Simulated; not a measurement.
# Zr3AlN: a trial structure relaxed, part 2 of 3

Where does Zr3AlN go from the start given, KNbO3 type (P4mm, No. 99)?

DFT PBE, scalar-relativistic, plane waves, PAW. The steps go on from the part before.

## (3) A loose first relaxation

The input, input.yaml:

```yaml
crystal:
  lattice:
    - [4.3130553573, 0.0, 0.0]
    - [0.0, 4.3130553573, 0.0]
    - [0.0, 0.0, 4.3853713505]
  atoms:
    - { symbol: Zr, position: [0.5, 0.5, 0.044] }
    - { symbol: Zr, position: [0.5, 0.0, 0.54] }
    - { symbol: Zr, position: [0.0, 0.5, 0.54] }
    - { symbol: Al, position: [0.0, 0.0, 0.018] }
    - { symbol: "N", position: [0.5, 0.5, 0.5] }
basis:
  ecutwfc: 420
kpoints:
  mp_grid: { grid: [4, 4, 4] }
hamiltonian:
  xc: pbe
scf:
  occupations: { method: gaussian, width: 0.1 }
  lower_state_search: "off"
output:
  forces: true
  stress: true
  eigenvalues: true
relax:
  adjacent_minimum: "off"
  f_tol: 0.04
  max_steps: 70
  cell: { stress_tol: 0.4 }
```

Run with:

```bash
> dft run input.yaml --threads 1 --pin off --max-ram 2560MiB --backend cpu --events-out ev --progress --plain --runs-dir out
```

Standard output:

```text
Warning: RAYON_NUM_THREADS=1 ignored (pool sized by the plan → 1); use --threads N
Engine: dft, aarch64-unknown-linux-gnu
Pseudopotentials: kind: paw
Pseudopotential: Zr, paw, valence charge 12, recommended cutoff 420 eV (normal), Zr.paw
Pseudopotential: Al, paw, valence charge 3, recommended cutoff 420 eV (normal), Al.paw
Pseudopotential: N, paw, valence charge 5, recommended cutoff 420 eV (normal), N.paw
Functional definition: PBE
  parameter kappa = 0.804
  parameter beta = 0.06672455060314922
  exchange = pbe_x(kappa = kappa, mu = beta*pi^2/3)
  correlation = pbe_c(beta = beta)
Crystal: 5 atoms, lattice volume = 81.579 Å³
Basis set: ecut = 420 eV, 1591 PW (Γ), exchange–correlation on 60×60×60 points (8 copies of the dense FFT grid, shifted against one another)
Bands: 27, of which v1, the nominal top of the filled ones, is band 22 counted from 1 (21 counted from 0)
Symmetry: 8 space group operations
Space group: P4mm (ITA 99), of the structure as read, at distance tolerance 4.3e-5 Å
k-points: 18 of 64 (time reversal used)
Non-local potential: Zr, projectors of the file, l = 0: 3, l = 1: 2, l = 2: 2, l = 3: 2
Non-local potential: Al, projectors of the file, l = 0: 2, l = 1: 2, l = 2: 1
Non-local potential: N, projectors of the file, l = 0: 2, l = 1: 2, l = 2: 1
PAW form: soft (Blöchl's): semilocal exchange-correlation on the pseudo side does not see the compensation charge
PAW one-centre angular grid: Zr, 590 points (default); XC on 64 Gauss nodes
PAW one-centre angular grid: Al, 110 points (default); XC on 64 Gauss nodes
PAW one-centre angular grid: N, 110 points (default); XC on 64 Gauss nodes
Initial density: superposition of atomic densities (neutral atoms: chi_scale 0, normalization atom), corrected by the library's trained network
Initial wavefunctions: pseudopotential atomic-orbital guess
Functional: x = pbe(κ = 0.804, μ = 0.2195149727645171), c = pbe(β = 0.06672455060314922)
SCF iter   1: F=—  HF=-13476.815435 eV  |F-HF|=—  |Δ(HF+E_count)|=         —  Δρ=6.62e-3  dr2=6.08e-2  ethr=1.77e-3  ⟨swp⟩=5.1  Hψ=2077  notcnv=0
preconditioner: auto → Kerker (q_TF=auto, 2.462 Å⁻¹)  [metal: Δε(μ)=0.044 eV  Ē_g=5.959 eV  σ=0.100 eV  W_gap=0.24  n_scr=18 (ndim 8)  ℏωp=18.4 eV  f_vac=0.000  D(μ)=2.91/eV (n_scr^D=26)]
SCF iter   2: F=—  HF=-13476.804805 eV  |F-HF|=—  |Δ(HF+E_count)|=   1.06e-2  Δρ=2.88e-3  dr2=1.22e-2  ethr=1.38e-4  ⟨swp⟩=2.0  Hψ=691  notcnv=0
SCF iter   3: F=—  HF=-13476.802610 eV  |F-HF|=—  |Δ(HF+E_count)|=   2.19e-3  Δρ=1.30e-3  dr2=2.98e-3  ethr=2.78e-5  ⟨swp⟩=2.0  Hψ=564  notcnv=0
SCF iter   4: F=—  HF=-13476.801948 eV  |F-HF|=—  |Δ(HF+E_count)|=   6.62e-4  Δρ=3.12e-4  dr2=6.90e-5  ethr=6.77e-6  ⟨swp⟩=2.0  Hψ=646  notcnv=0
SCF iter   5: F=—  HF=-13476.802144 eV  |F-HF|=—  |Δ(HF+E_count)|=   1.96e-4  Δρ=5.60e-5  dr2=2.44e-6  ethr=1.57e-7  ⟨swp⟩=2.6  Hψ=877  notcnv=0
SCF iter   6: F=—  HF=-13476.802145 eV  |F-HF|=—  |Δ(HF+E_count)|=   1.26e-7  Δρ=1.71e-5  dr2=3.81e-7  ethr=5.55e-9  ⟨swp⟩=2.0  Hψ=760  notcnv=0
SCF iter   7: F=-13476.802144 eV  HF=-13476.802144 eV  |F-HF|=1.03e-8  |Δ(HF+E_count)|=   3.75e-8  Δρ=4.35e-6  dr2=2.04e-8  ethr=2.27e-10  ⟨swp⟩=5.4  Hψ=1730  notcnv=0
SCF 1 converged in 7 iterations: F = -13476.802144 eV  dr2 = 2.04e-8
relax step   1: F+E_penalty+E_count = -13476.80214446 eV  Δ(F+E_penalty+E_count) = +0.000e0 eV  max|allowed force component| = 3.578e0 eV/Å  Δτ_max = 0.0000 Å  P = +16.424 GPa  Ω = 81.579 Å³  (7 SCF iters, dr2 threshold 1.00e-7 eV, accepted)
Crystal: 5 atoms, lattice volume = 92.361 Å³
Basis set: ecut = 420 eV, 1831 PW (Γ), exchange–correlation on 60×60×60 points (8 copies of the dense FFT grid, shifted against one another)
Initial density: handed on by an earlier stage of this run
Initial wavefunctions: those handed on with the density
iter 1 solved again at ethr=1.15e-3 eV; its pass at ethr=3.10e-3 eV (dr2=5.07e-1 eV) is discarded
SCF iter   1: F=—  HF=-13477.380743 eV  |F-HF|=—  |Δ(HF+E_count)|=         —  Δρ=1.97e-2  dr2=5.14e-1  ethr=1.15e-3  ⟨swp⟩=1.0  Hψ=2709  notcnv=0
preconditioner: auto → Kerker (q_TF=auto, 2.411 Å⁻¹)  [metal: Δε(μ)=0.080 eV  Ē_g=5.399 eV  σ=0.100 eV  W_gap=0.42  n_scr=26 (ndim 8)  ℏωp=17.3 eV  f_vac=0.000  D(μ)=2.69/eV (n_scr^D=18)]
SCF iter   2: F=—  HF=-13477.281452 eV  |F-HF|=—  |Δ(HF+E_count)|=   9.93e-2  Δρ=5.61e-3  dr2=5.69e-2  ethr=1.15e-3  ⟨swp⟩=2.0  Hψ=722  notcnv=0
SCF iter   3: F=—  HF=-13477.270294 eV  |F-HF|=—  |Δ(HF+E_count)|=   1.12e-2  Δρ=2.97e-3  dr2=2.17e-2  ethr=1.29e-4  ⟨swp⟩=1.3  Hψ=636  notcnv=0
SCF iter   4: F=—  HF=-13477.264050 eV  |F-HF|=—  |Δ(HF+E_count)|=   6.24e-3  Δρ=4.30e-4  dr2=1.36e-4  ethr=4.93e-5  ⟨swp⟩=2.0  Hψ=657  notcnv=0
SCF iter   5: F=—  HF=-13477.264084 eV  |F-HF|=—  |Δ(HF+E_count)|=   3.40e-5  Δρ=8.57e-5  dr2=1.18e-5  ethr=3.09e-7  ⟨swp⟩=2.0  Hψ=668  notcnv=0
SCF iter   6: F=—  HF=-13477.264083 eV  |F-HF|=—  |Δ(HF+E_count)|=   1.00e-6  Δρ=3.37e-5  dr2=1.89e-6  ethr=2.68e-8  ⟨swp⟩=2.0  Hψ=640  notcnv=0
SCF iter   7: F=-13477.264083 eV  HF=-13477.264083 eV  |F-HF|=5.24e-8  |Δ(HF+E_count)|=   2.08e-7  Δρ=7.58e-6  dr2=9.53e-8  ethr=1.14e-9  ⟨swp⟩=5.9  Hψ=1933  notcnv=0
SCF 2 converged in 7 iterations: F = -13477.264083 eV  dr2 = 9.53e-8
relax step   2: F+E_penalty+E_count = -13477.26408321 eV  Δ(F+E_penalty+E_count) = -4.619e-1 eV  max|allowed force component| = 6.747e-1 eV/Å  Δτ_max = 0.1100 Å  P = -4.863 GPa  Ω = 92.361 Å³  energy of the carried Pulay correction = -9.190e-3 eV  (7 SCF iters, dr2 threshold 5.00e-7 eV, accepted)
Crystal: 5 atoms, lattice volume = 90.023 Å³
Basis set: ecut = 420 eV, 1775 PW (Γ), exchange–correlation on 60×60×60 points (8 copies of the dense FFT grid, shifted against one another)
iter 1 solved again at ethr=5.96e-5 eV; its pass at ethr=3.10e-3 eV (dr2=2.62e-2 eV) is discarded
SCF iter   1: F=—  HF=-13477.344855 eV  |F-HF|=—  |Δ(HF+E_count)|=         —  Δρ=4.45e-3  dr2=2.69e-2  ethr=5.96e-5  ⟨swp⟩=1.0  Hψ=2580  notcnv=0
preconditioner: auto → Kerker (q_TF=auto, 2.421 Å⁻¹)  [metal: Δε(μ)=0.048 eV  Ē_g=5.637 eV  σ=0.100 eV  W_gap=0.26  n_scr=18 (ndim 8)  ℏωp=17.5 eV  f_vac=0.000  D(μ)=2.95/eV (n_scr^D=26)]
SCF iter   2: F=—  HF=-13477.340063 eV  |F-HF|=—  |Δ(HF+E_count)|=   4.79e-3  Δρ=1.87e-3  dr2=6.02e-3  ethr=5.96e-5  ⟨swp⟩=2.0  Hψ=598  notcnv=0
SCF iter   3: F=—  HF=-13477.338906 eV  |F-HF|=—  |Δ(HF+E_count)|=   1.16e-3  Δρ=8.17e-4  dr2=1.43e-3  ethr=1.37e-5  ⟨swp⟩=2.3  Hψ=625  notcnv=0
SCF iter   4: F=—  HF=-13477.338557 eV  |F-HF|=—  |Δ(HF+E_count)|=   3.49e-4  Δρ=1.58e-4  dr2=1.87e-5  ethr=3.25e-6  ⟨swp⟩=2.0  Hψ=651  notcnv=0
SCF iter   5: F=—  HF=-13477.338672 eV  |F-HF|=—  |Δ(HF+E_count)|=   1.15e-4  Δρ=4.91e-5  dr2=4.29e-6  ethr=4.25e-8  ⟨swp⟩=2.0  Hψ=693  notcnv=0
SCF iter   6: F=-13477.338671 eV  HF=-13477.338671 eV  |F-HF|=1.32e-8  |Δ(HF+E_count)|=   4.59e-7  Δρ=1.35e-5  dr2=1.12e-7  ethr=1.14e-9  ⟨swp⟩=3.6  Hψ=1923  notcnv=0
SCF 3 converged in 6 iterations: F = -13477.338671 eV  dr2 = 1.12e-7
relax step   3: F+E_penalty+E_count = -13477.33867108 eV  Δ(F+E_penalty+E_count) = -7.459e-2 eV  max|allowed force component| = 5.913e-1 eV/Å  Δτ_max = 0.0422 Å  P = -1.461 GPa  Ω = 90.023 Å³  energy of the carried Pulay correction = -7.295e-3 eV  (6 SCF iters, dr2 threshold 5.00e-7 eV, accepted)
Crystal: 5 atoms, lattice volume = 89.135 Å³
Basis set: ecut = 420 eV, 1759 PW (Γ), exchange–correlation on 60×60×60 points (8 copies of the dense FFT grid, shifted against one another)
iter 1 solved again at ethr=6.43e-4 eV; its pass at ethr=3.10e-3 eV (dr2=2.83e-1 eV) is discarded
SCF iter   1: F=—  HF=-13477.444096 eV  |F-HF|=—  |Δ(HF+E_count)|=         —  Δρ=1.03e-2  dr2=2.90e-1  ethr=6.43e-4  ⟨swp⟩=1.0  Hψ=2586  notcnv=0
preconditioner: auto → Kerker (q_TF=auto, 2.425 Å⁻¹)  [metal: Δε(μ)=0.053 eV  Ē_g=5.674 eV  σ=0.100 eV  W_gap=0.28  n_scr=18 (ndim 8)  ℏωp=17.6 eV  f_vac=0.000  D(μ)=5.50/eV (n_scr^D=56)]
SCF iter   2: F=—  HF=-13477.399405 eV  |F-HF|=—  |Δ(HF+E_count)|=   4.47e-2  Δρ=6.38e-3  dr2=1.14e-1  ethr=6.43e-4  ⟨swp⟩=1.0  Hψ=486  notcnv=0
SCF iter   3: F=—  HF=-13477.370957 eV  |F-HF|=—  |Δ(HF+E_count)|=   2.84e-2  Δρ=2.24e-3  dr2=5.51e-3  ethr=2.59e-4  ⟨swp⟩=2.0  Hψ=707  notcnv=0
SCF iter   4: F=—  HF=-13477.369840 eV  |F-HF|=—  |Δ(HF+E_count)|=   1.12e-3  Δρ=4.12e-4  dr2=9.73e-5  ethr=1.25e-5  ⟨swp⟩=2.0  Hψ=625  notcnv=0
SCF iter   5: F=—  HF=-13477.370214 eV  |F-HF|=—  |Δ(HF+E_count)|=   3.74e-4  Δρ=8.44e-5  dr2=6.82e-6  ethr=2.21e-7  ⟨swp⟩=2.5  Hψ=841  notcnv=0
SCF iter   6: F=—  HF=-13477.370214 eV  |F-HF|=—  |Δ(HF+E_count)|=   2.99e-7  Δρ=2.36e-5  dr2=8.59e-7  ethr=1.14e-9  ⟨swp⟩=6.1  Hψ=2170  notcnv=0
SCF iter   7: F=-13477.370214 eV  HF=-13477.370214 eV  |F-HF|=3.22e-7  |Δ(HF+E_count)|=   5.18e-8  Δρ=1.41e-5  dr2=3.77e-7  ethr=1.14e-9  ⟨swp⟩=4.2  Hψ=1570  notcnv=0
SCF 4 converged in 7 iterations: F = -13477.370214 eV  dr2 = 3.77e-7
relax step   4: F+E_penalty+E_count = -13477.37021361 eV  Δ(F+E_penalty+E_count) = -3.154e-2 eV  max|allowed force component| = 1.308e-2 eV/Å  Δτ_max = 0.0935 Å  P = -0.405 GPa  Ω = 89.135 Å³  energy of the carried Pulay correction = -6.562e-3 eV  (7 SCF iters, dr2 threshold 5.00e-7 eV, accepted)
Crystal: 5 atoms, lattice volume = 88.856 Å³
Basis set: ecut = 420 eV, 1743 PW (Γ), exchange–correlation on 60×60×60 points (8 copies of the dense FFT grid, shifted against one another)
iter 1 solved again at ethr=7.76e-7 eV; its pass at ethr=3.10e-3 eV (dr2=3.41e-4 eV) is discarded
SCF iter   1: F=—  HF=-13477.370920 eV  |F-HF|=—  |Δ(HF+E_count)|=         —  Δρ=5.56e-4  dr2=3.38e-4  ethr=7.76e-7  ⟨swp⟩=2.1  Hψ=2438  notcnv=0
preconditioner: auto → Kerker (q_TF=auto, 2.427 Å⁻¹)  [metal: Δε(μ)=0.030 eV  Ē_g=5.665 eV  σ=0.100 eV  W_gap=0.17  n_scr=18 (ndim 8)  ℏωp=17.6 eV  f_vac=0.000  D(μ)=5.57/eV (n_scr^D=56)]
SCF iter   2: F=—  HF=-13477.371253 eV  |F-HF|=—  |Δ(HF+E_count)|=   3.32e-4  Δρ=2.54e-4  dr2=6.71e-5  ethr=7.68e-7  ⟨swp⟩=2.0  Hψ=598  notcnv=0
SCF iter   3: F=—  HF=-13477.371240 eV  |F-HF|=—  |Δ(HF+E_count)|=   1.23e-5  Δρ=1.10e-4  dr2=1.77e-5  ethr=1.52e-7  ⟨swp⟩=2.1  Hψ=587  notcnv=0
SCF iter   4: F=-13477.371236 eV  HF=-13477.371236 eV  |F-HF|=1.20e-7  |Δ(HF+E_count)|=   3.85e-6  Δρ=2.14e-5  dr2=2.84e-7  ethr=1.14e-9  ⟨swp⟩=3.2  Hψ=1966  notcnv=0
SCF 5 converged in 4 iterations: F = -13477.371236 eV  dr2 = 2.84e-7
relax step   5: F+E_penalty+E_count = -13477.37123624 eV  Δ(F+E_penalty+E_count) = -1.023e-3 eV  max|allowed force component| = 2.764e-3 eV/Å  Δτ_max = 0.0014 Å  P = +0.042 GPa  Ω = 88.856 Å³  energy of the carried Pulay correction = -6.330e-3 eV  (4 SCF iters, dr2 threshold 5.00e-7 eV, accepted)
Initial wavefunctions: pseudopotential atomic-orbital guess (no wavefunctions were taken with the density)
iter 1 solved again at ethr=3.04e-8 eV; its pass at ethr=3.10e-3 eV (dr2=1.34e-5 eV) is discarded
SCF iter   1: F=—  HF=-13477.379545 eV  |F-HF|=—  |Δ(HF+E_count)|=         —  Δρ=2.95e-4  dr2=1.34e-5  ethr=3.04e-8  ⟨swp⟩=3.1  Hψ=3529  notcnv=0
preconditioner: auto → Kerker (q_TF=auto, 2.427 Å⁻¹)  [metal: Δε(μ)=0.031 eV  Ē_g=5.662 eV  σ=0.100 eV  W_gap=0.17  n_scr=18 (ndim 8)  ℏωp=17.6 eV  f_vac=0.000  D(μ)=5.58/eV (n_scr^D=56)]
SCF iter   2: F=—  HF=-13477.379971 eV  |F-HF|=—  |Δ(HF+E_count)|=   4.25e-4  Δρ=1.49e-4  dr2=2.84e-6  ethr=3.04e-8  ⟨swp⟩=2.1  Hψ=793  notcnv=0
SCF iter   3: F=—  HF=-13477.379975 eV  |F-HF|=—  |Δ(HF+E_count)|=   4.92e-6  Δρ=5.38e-5  dr2=3.29e-7  ethr=6.46e-9  ⟨swp⟩=2.0  Hψ=576  notcnv=0
SCF iter   4: F=—  HF=-13477.379977 eV  |F-HF|=—  |Δ(HF+E_count)|=   1.11e-6  Δρ=2.41e-6  dr2=4.62e-9  ethr=7.49e-10  ⟨swp⟩=2.1  Hψ=683  notcnv=0
SCF iter   5: F=-13477.379977 eV  HF=-13477.379977 eV  |F-HF|=1.85e-9  |Δ(HF+E_count)|=  4.11e-10  Δρ=9.47e-7  dr2=2.23e-9  ethr=7.27e-12  ⟨swp⟩=4.1  Hψ=1512  notcnv=0
SCF 6 converged in 5 iterations: F = -13477.379977 eV  dr2 = 2.23e-9
relax step   6: F+E_penalty+E_count = -13477.37997654 eV  Δ(F+E_penalty+E_count) = -8.740e-3 eV  max|allowed force component| = 2.560e-3 eV/Å  Δτ_max = 0.0000 Å  P = +0.160 GPa  Ω = 88.856 Å³  stress off target by 4.23e-1 GPa  SCF on the basis re-selected at this cell (its energy is not comparable with the rows above)  (5 SCF iters)
basis re-selected at this cell: Δ(F+E_penalty+E_count) = -8.740e-3 eV, ΔP = +0.117 GPa vs the last step (what re-selecting the basis moved, of the pressure what is left beyond the Pulay correction that the steps carried, after the strain that the cell walked since its last selection, with what the two solves' SCF thresholds leave and, on support functions, any second-order correction that the steps lacked; it is no measure of the basis error at this ecutwfc). This SCF's stress stands 4.23e-1 GPa from its target on what of the cell is left free (relax.cell.stress_tol is 4.00e-1 GPa) and its largest allowed force component is 2.56e-3 eV/Å (relax.f_tol is 4.00e-2 eV/Å): not within both, so this SCF does not close the relaxation
Crystal: 5 atoms, lattice volume = 88.886 Å³
iter 1 solved again at ethr=2.21e-7 eV; its pass at ethr=3.10e-3 eV (dr2=9.70e-5 eV) is discarded
SCF iter   1: F=—  HF=-13477.379881 eV  |F-HF|=—  |Δ(HF+E_count)|=         —  Δρ=4.51e-4  dr2=1.12e-4  ethr=2.21e-7  ⟨swp⟩=2.1  Hψ=2421  notcnv=0
preconditioner: auto → Kerker (q_TF=auto, 2.427 Å⁻¹)  [metal: Δε(μ)=0.052 eV  Ē_g=5.661 eV  σ=0.100 eV  W_gap=0.28  n_scr=18 (ndim 8)  ℏωp=17.6 eV  f_vac=0.000  D(μ)=5.56/eV (n_scr^D=56)]
SCF iter   2: F=—  HF=-13477.380276 eV  |F-HF|=—  |Δ(HF+E_count)|=   3.95e-4  Δρ=2.47e-4  dr2=2.95e-5  ethr=2.21e-7  ⟨swp⟩=2.0  Hψ=542  notcnv=0
SCF iter   3: F=—  HF=-13477.380272 eV  |F-HF|=—  |Δ(HF+E_count)|=   3.72e-6  Δρ=6.87e-5  dr2=7.40e-6  ethr=6.71e-8  ⟨swp⟩=2.0  Hψ=660  notcnv=0
SCF iter   4: F=-13477.380271 eV  HF=-13477.380271 eV  |F-HF|=2.94e-8  |Δ(HF+E_count)|=   8.30e-7  Δρ=1.72e-5  dr2=1.73e-7  ethr=1.02e-9  ⟨swp⟩=3.1  Hψ=1884  notcnv=0
SCF 7 converged in 4 iterations: F = -13477.380271 eV  dr2 = 1.73e-7
relax step   7: F+E_penalty+E_count = -13477.38027104 eV  Δ(F+E_penalty+E_count) = -2.945e-4 eV  max|allowed force component| = 2.416e-2 eV/Å  Δτ_max = 0.0013 Å  P = +0.103 GPa  Ω = 88.886 Å³  energy of the carried Pulay correction = -2.258e-5 eV  (4 SCF iters, dr2 threshold 4.48e-7 eV, accepted)
iter 1 solved again at ethr=8.59e-9 eV; its pass at ethr=3.10e-3 eV (dr2=3.78e-6 eV) is discarded
SCF iter   1: F=—  HF=-13477.379895 eV  |F-HF|=—  |Δ(HF+E_count)|=         —  Δρ=2.31e-5  dr2=2.39e-7  ethr=8.59e-9  ⟨swp⟩=3.4  Hψ=3579  notcnv=0
preconditioner: auto → Kerker (q_TF=auto, 2.427 Å⁻¹)  [metal: Δε(μ)=0.052 eV  Ē_g=5.661 eV  σ=0.100 eV  W_gap=0.29  n_scr=18 (ndim 8)  ℏωp=17.6 eV  f_vac=0.000  D(μ)=5.56/eV (n_scr^D=56)]
SCF iter   2: F=—  HF=-13477.380304 eV  |F-HF|=—  |Δ(HF+E_count)|=   4.09e-4  Δρ=1.20e-5  dr2=1.16e-7  ethr=5.42e-10  ⟨swp⟩=2.8  Hψ=929  notcnv=0
SCF iter   3: F=—  HF=-13477.380304 eV  |F-HF|=—  |Δ(HF+E_count)|=  7.48e-10  Δρ=6.10e-6  dr2=2.65e-8  ethr=2.64e-10  ⟨swp⟩=2.0  Hψ=598  notcnv=0
SCF iter   4: F=-13477.380304 eV  HF=-13477.380304 eV  |F-HF|=8.31e-10  |Δ(HF+E_count)|=   2.82e-9  Δρ=1.79e-6  dr2=2.73e-9  ethr=7.27e-12  ⟨swp⟩=3.2  Hψ=1904  notcnv=0
SCF 8 converged in 4 iterations: F = -13477.380304 eV  dr2 = 2.73e-9
relax step   8: F+E_penalty+E_count = -13477.38030444 eV  Δ(F+E_penalty+E_count) = -3.341e-5 eV  max|allowed force component| = 2.441e-2 eV/Å  Δτ_max = 0.0000 Å  P = +0.103 GPa  Ω = 88.886 Å³  stress off target by 2.63e-1 GPa  SCF on the basis re-selected at this cell (its energy is not comparable with the rows above)  (4 SCF iters)
basis re-selected at this cell: Δ(F+E_penalty+E_count) = -3.341e-5 eV, ΔP = +0.001 GPa vs the last step (what re-selecting the basis moved, of the pressure what is left beyond the Pulay correction that the steps carried, after the strain that the cell walked since its last selection, with what the two solves' SCF thresholds leave and, on support functions, any second-order correction that the steps lacked; it is no measure of the basis error at this ecutwfc). This SCF's stress stands 2.63e-1 GPa from its target on what of the cell is left free (relax.cell.stress_tol is 4.00e-1 GPa) and its largest allowed force component is 2.44e-2 eV/Å (relax.f_tol is 4.00e-2 eV/Å): within both
SCF converged after 4 iterations
Free energy (F): -13477.380304 eV
Harris-Foulkes:  -13477.380304 eV  (|F-HF|=8.31e-10)
Internal energy: -13477.352479 eV  (E = F + TS)
E sigma→0 (E₀):  -13477.366392 eV
Entropy (-TS):   -0.027825 eV (-5.565 meV/atom)
Fermi energy:    13.658817 eV
--- Per-component energies (eV) ---
  E_band       = -274.700180
  E_kinetic    = 1157.744654
  E_local      = -2504.797693  (includes V_loc(G=0)·N_el)
  E_nonlocal   = 294.250098
  E_hartree    = 861.372823
  E_xc         = -587.034294
  E_vxc        = -681.266344  (∫ρ·V_xc dr)
  E_paw        = -9456.382831  (= ΣΔE_a)
  E_vpaw       = -263.376708  (= ΣTr[D̂ρ^β])
  E_aug_tail   = 0.000166  (compensation charges beyond the density's cutoff)
  E_ewald      = -3242.505403
  E_smearing   = -0.027825  (= −TS)
  E_closure    = 0.000000  (closes the sum)
  Σ components = -13477.380304   (vs F -13477.380304, Δ=0.00e0)
--- Forces (eV/Å), atoms counted from 1 ---
  atom   1  Zr    -0.00000000    -0.00000000    -0.02440475
  atom   2  Zr    -0.00000000     0.00000000     0.00256917
  atom   3  Zr     0.00000000    -0.00000000     0.00256917
  atom   4  Al     0.00000000     0.00000000     0.00694640
  atom   5  N      0.00000000     0.00000000     0.01232796
  max |Σ_I F_I| component: 7.95e-6 eV/Å
--- Stress (GPa, compression-positive) ---
        0.023610       0.000000       0.000000
        0.000000       0.023610       0.000000
        0.000000       0.000000       0.263161
  P = ⅓ Tr σ = 0.1035 GPa (1.035 kbar)
--- Band table (eV; the first three rows and the last of 18) ---
  k-point 0: bands = ["-35.5214", "-35.3442", "-35.3327", "-13.9661", "-13.9632", "-13.9632", "-13.4240", "-13.4154", "-13.4154", "-13.1789", "-13.1768", "-13.1768", "-2.4207", "6.3444", "10.2947", "10.2947", "10.3516", "11.1981", "11.2153", "11.3512", "11.3584", "11.3584", "14.4461", "14.4461", "14.5010", "15.3156", "15.3156"]
  k-point 1: bands = ["-35.4985", "-35.3555", "-35.3439", "-13.9018", "-13.9018", "-13.8850", "-13.4378", "-13.4378", "-13.4333", "-13.3296", "-13.2215", "-13.2215", "-2.0392", "6.8254", "9.0174", "9.9117", "9.9117", "10.6202", "11.5839", "11.6290", "11.6290", "11.8186", "13.9313", "14.3523", "14.3523", "14.7841", "16.4438"]
  k-point 2: bands = ["-35.4633", "-35.3906", "-35.3437", "-13.8206", "-13.8206", "-13.6926", "-13.5899", "-13.4844", "-13.4844", "-13.4426", "-13.2619", "-13.2619", "-1.6138", "7.3526", "8.3060", "9.3586", "9.6788", "9.6788", "11.6110", "11.6110", "11.8983", "12.7950", "14.1715", "14.2327", "15.3168", "15.3168", "15.8138"]
  k-point 17: bands = ["-35.4021", "-35.4021", "-35.3894", "-14.5709", "-13.8282", "-13.8282", "-13.8238", "-13.1851", "-13.1795", "-13.1695", "-13.1661", "-13.1661", "-0.1586", "6.9524", "6.9524", "6.9571", "7.7291", "12.3020", "12.3165", "12.3165", "12.9525", "13.0299", "13.0299", "13.8735", "13.9310", "13.9310", "16.0916"]
--- Relaxed structure (6 steps of the walk, 6 accepted, 2 SCFs on fresh bases) ---
  F+E_penalty+E_count = -13477.38030444 eV   max|allowed force component| = 2.441e-2 eV/Å   (the final SCF, on the basis selected at the relaxed cell)
  cell:  # Å, volume = 88.8862 Å³
    - [4.471958946247331, -1.9152848411364e-33, 8.42725330100016e-33]
    - [-1.9152848411364e-33, 4.471958946247331, 0.0]
    - [8.568551091527781e-33, 0.0, 4.444662559358696]
  atoms:
    - { symbol: Zr, position: [0.5, 0.5, 0.028572934477727303] }
    - { symbol: Zr, position: [0.5, -4.338887634315909e-67, 0.5287291529627026] }
    - { symbol: Zr, position: [-9.000470020829315e-36, 0.5, 0.5287291529627026] }
    - { symbol: Al, position: [-4.3886012737221214e-35, 4.118046071574423e-84, 0.027878330763895096] }
    - { symbol: N, position: [0.5, 0.5, 0.5280904288329726] }
```

It took 30 s on 1 thread of Arm Neoverse V2, shared host; peak memory 0.33 GiB.

Relaxation path:

| step | energy from step 1 (eV/cell) | largest force component (eV/Å) | pressure (GPa) | volume (Å³) |
| --- | --- | --- | --- | --- |
| 1 | 0.0000 | 3.5784 | 16.42 | 81.58 |
| 2 | -0.4619 | 0.6747 | -4.86 | 92.36 |
| 3 | -0.5365 | 0.5913 | -1.46 | 90.02 |
| 4 | -0.5681 | 0.0131 | -0.40 | 89.14 |
| 5 | -0.5691 | 0.0028 | 0.04 | 88.86 |
| 6 | -0.5778 | 0.0026 | 0.16 | 88.86 |
| 7 | -0.5781 | 0.0242 | 0.10 | 88.89 |
| 8 | -0.5782 | 0.0244 | 0.10 | 88.89 |

Step 1 is the start. Steps 6, 8 each repeat the geometry before them on a plane-wave basis chosen anew, so the energy can jump there without any move.

|  | before | after | change |
| --- | --- | --- | --- |
| a (Å) | 4.313 | 4.472 | +3.7 % |
| b (Å) | 4.313 | 4.472 | +3.7 % |
| c (Å) | 4.385 | 4.445 | +1.4 % |
| volume (Å³/atom) | 16.32 | 17.78 | +9.0 % |
| shortest distance (Å) | 2.000 | 2.220 | +11.0 % |
| space group (0.01 Å) | P4mm | P4/mmm | changed |

The run keeps the 8 symmetry operations of the start, so it could not have lowered the symmetry.

[end of part 2 of 3]
